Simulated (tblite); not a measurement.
# C2H6Ge (SMILES C=[CH][GeH3]) at IPEA1-xTB

What is the vertical ionisation energy of C2H6Ge at IPEA1-xTB? 

The results are computed with tblite 0.8.0.

18 further runs of the same task are left out: 18 set aside as unsound or not needed.

### 1 The system as given

C2H6Ge: 9 atoms, total charge 0, spin state singlet. SMILES: `C=[CH][GeH3]`. Geometry: relaxed at PBE0-D4/def2-TZVP.

Bond lengths: C1–C2 1.327 Å, C2–Ge3 1.938 Å, C1–H4 1.086 Å, C1–H5 1.087 Å, C2–H6 1.088 Å, Ge3–H7 1.539 Å, Ge3–H8 1.538 Å, Ge3–H9 1.539 Å. Some angles: C1–C2–Ge3 123.1°, C1–C2–H6 118.8°, Ge3–C2–H6 118.1°, C2–C1–H4 122.0°, C2–C1–H5 121.9°, C2–Ge3–H7 110.6°, C2–Ge3–H8 108.6°, C2–Ge3–H9 110.6°, H4–C1–H5 116.1°, H7–Ge3–H8 109.5°.

### 2 Energy and gradient at IPEA1-xTB

input.xyz reads:

```xyz
9

C     -0.771400     0.825400    -1.091100
C      0.063900     0.755000    -0.061900
Ge     0.543400    -0.913900     0.798700
H     -1.239200    -0.059100    -1.514400
H     -1.027000     1.772100    -1.559600
H      0.503100     1.673900     0.320600
H      2.061800    -1.150800     0.712600
H     -0.196900    -2.060900     0.091100
H      0.150900    -0.888300     2.286800
```

job.py reads:

```python
import json
import numpy as np
from ase.io import read
from tblite.ase import TBLite
from ase.units import kcal, mol as mol_
from ase.units import Debye

atoms = read("input.xyz")
start = atoms.get_positions()

atoms.calc = TBLite(
    method="IPEA1-xTB",
    charge=0,
    multiplicity=1,
    accuracy=0.1,
    spin_polarization=1.0,
    verbosity=0,
)
print(f"Energy: {atoms.get_potential_energy() / (kcal / mol_):.6f} kcal/mol")
print(f"Dipole: {np.linalg.norm(atoms.get_dipole_moment()) / Debye:.4f} D")
print("Charges:", np.round(atoms.get_charges(), 4))
print("Forces (eV/angstrom):")
for a, F in zip(atoms, atoms.get_forces()):
    print(f"{a.symbol:<2} {F[0]:11.6f} {F[1]:11.6f} {F[2]:11.6f}")
json.dump(dict(energy=atoms.get_potential_energy(), forces=atoms.get_forces().tolist(), dipole=atoms.get_dipole_moment().tolist(), charges=atoms.get_charges().tolist(),
               symbols=atoms.get_chemical_symbols(), start=start.tolist(), final=atoms.positions.tolist()), open("results.json", "w"))
```

Run with:

```bash
$ python job.py
```

Output:

```text
Energy: -6518.605632 kcal/mol
Dipole: 2.2145 D
Charges: [-0.0063  0.0089 -0.4026  0.0792  0.0647  0.091   0.0561  0.0528  0.0561]
Forces (eV/angstrom):
C    -0.640374    0.172970   -0.809591
C     0.673532   -0.200691    0.853697
Ge    0.114713   -0.735541    0.261704
H    -0.123246    0.010684   -0.150886
H    -0.073732   -0.131455   -0.067850
H     0.144590    0.299777    0.126572
H    -1.174683    0.020751    0.193382
H     0.679197    0.758890    0.697955
H     0.400005   -0.195385   -1.104983
```

Wall time 4.2 s (1 thread of Intel Xeon at 2.50GHz (Skylake/Cascade Lake), shared host); peak memory 0.088 GiB.

### 3 The doublet cation, same level

molecule.xyz reads:

```xyz
9

C     -0.771400     0.825400    -1.091100
C      0.063900     0.755000    -0.061900
Ge     0.543400    -0.913900     0.798700
H     -1.239200    -0.059100    -1.514400
H     -1.027000     1.772100    -1.559600
H      0.503100     1.673900     0.320600
H      2.061800    -1.150800     0.712600
H     -0.196900    -2.060900     0.091100
H      0.150900    -0.888300     2.286800
```

calc.py reads:

```python
import json
import numpy as np
from ase.io import read
from tblite.ase import TBLite
from ase.units import kJ, mol as mol_
from ase.units import Debye

system = read("molecule.xyz")
start = system.get_positions()

system.calc = TBLite(
    method="IPEA1-xTB",
    charge=1,
    multiplicity=2,
    accuracy=0.1,
    spin_polarization=1.0,
)
print(f"Energy: {system.get_potential_energy() / (kJ / mol_):.6f} kJ/mol")
print(f"Dipole: {np.linalg.norm(system.get_dipole_moment()) / Debye:.4f} D")
print("Charges:", np.round(system.get_charges(), 4))
print("Forces (eV/angstrom):")
for a, F in zip(system, system.get_forces()):
    print(f"{a.symbol:<2} {F[0]:11.6f} {F[1]:11.6f} {F[2]:11.6f}")
json.dump(dict(energy=system.get_potential_energy(), forces=system.get_forces().tolist(), dipole=system.get_dipole_moment().tolist(), charges=system.get_charges().tolist(),
               symbols=system.get_chemical_symbols(), start=start.tolist(), final=system.positions.tolist()), open("results.json", "w"))
```

Run with:

```bash
$ python calc.py
```

Output:

```text
------------------------------------------------------------
  cycle        total energy    energy error   density error
------------------------------------------------------------
      1     -9.791697452654  -9.9727604E+00   2.8544028E-01
      2     -9.792496836045  -7.9938339E-04   1.7320454E-01
      3     -9.663412677240   1.2908416E-01   1.0187689E-01
      4     -9.808657238522  -1.4524456E-01   2.4206055E-02
      5     -9.809901761757  -1.2445232E-03   1.7186068E-02
      6     -9.810518497946  -6.1673619E-04   9.2437340E-03
      7     -9.810618989669  -1.0049172E-04   6.8828999E-03
      8     -9.810724150790  -1.0516112E-04   2.2917368E-03
      9     -9.810733364240  -9.2134501E-06   1.3344835E-03
     10     -9.810738675311  -5.3110708E-06   4.1952479E-04
     11     -9.810738980686  -3.0537551E-07   1.2145068E-04
     12     -9.810739080031  -9.9344767E-08   3.5308553E-05
     13     -9.810739084254  -4.2228727E-09   1.0454781E-05
     14     -9.810739084421  -1.6728485E-10   4.4475850E-06
     15     -9.810739084430  -8.4341423E-12   2.6208785E-06
     16     -9.810739084448  -1.8630431E-11   4.7663676E-07
------------------------------------------------------------

 total:                                   0.022 sec
Energy: -25758.091922 kJ/mol
Dipole: 2.1318 D
Charges: [ 0.0555  0.085  -0.134   0.1784  0.2015  0.2112  0.1429  0.1167  0.1428]
Forces (eV/angstrom):
C     0.542298   -1.029783    0.830317
C    -0.793816    1.420564   -1.203574
Ge    0.277754   -1.769154    0.635601
H    -0.334577   -0.002096   -0.407704
H    -0.078467    0.088025   -0.108308
H     0.597071   -0.053571    0.735008
H    -0.773474    0.346046   -0.027094
H     0.395424    0.783977    0.349349
H     0.167787    0.215993   -0.803594
```

Wall time 2.9 s (1 thread of Intel Xeon at 2.50GHz (Skylake/Cascade Lake), shared host); peak memory 0.09 GiB.

### 4 Outcome

At IPEA1-xTB:

| quantity | value |
| --- | --- |
| singlet C2H6Ge: total energy | -10.38806 Eh |
| singlet C2H6Ge: dipole moment | 2.21 D |
| singlet C2H6Ge: largest force on an atom | 1.235 eV/Å |
| doublet cation: total energy | -9.81074 Eh |
| doublet cation: largest force on an atom | 2.024 eV/Å |
| vertical ionisation energy (to the doublet cation) | 15.710 eV |

**Reading.** The vertical ionisation energy comes to 15.71 eV (1516 kJ/mol). The largest force (singlet C2H6Ge) is 1.23 eV/Å: the shape isn't a stationary point for this species at this level. No empirical shift is applied, and without it xTB methods put this difference several eV too high. Mulliken charges (doublet cation) run from -0.13 on Ge3 to +0.21 on H6.
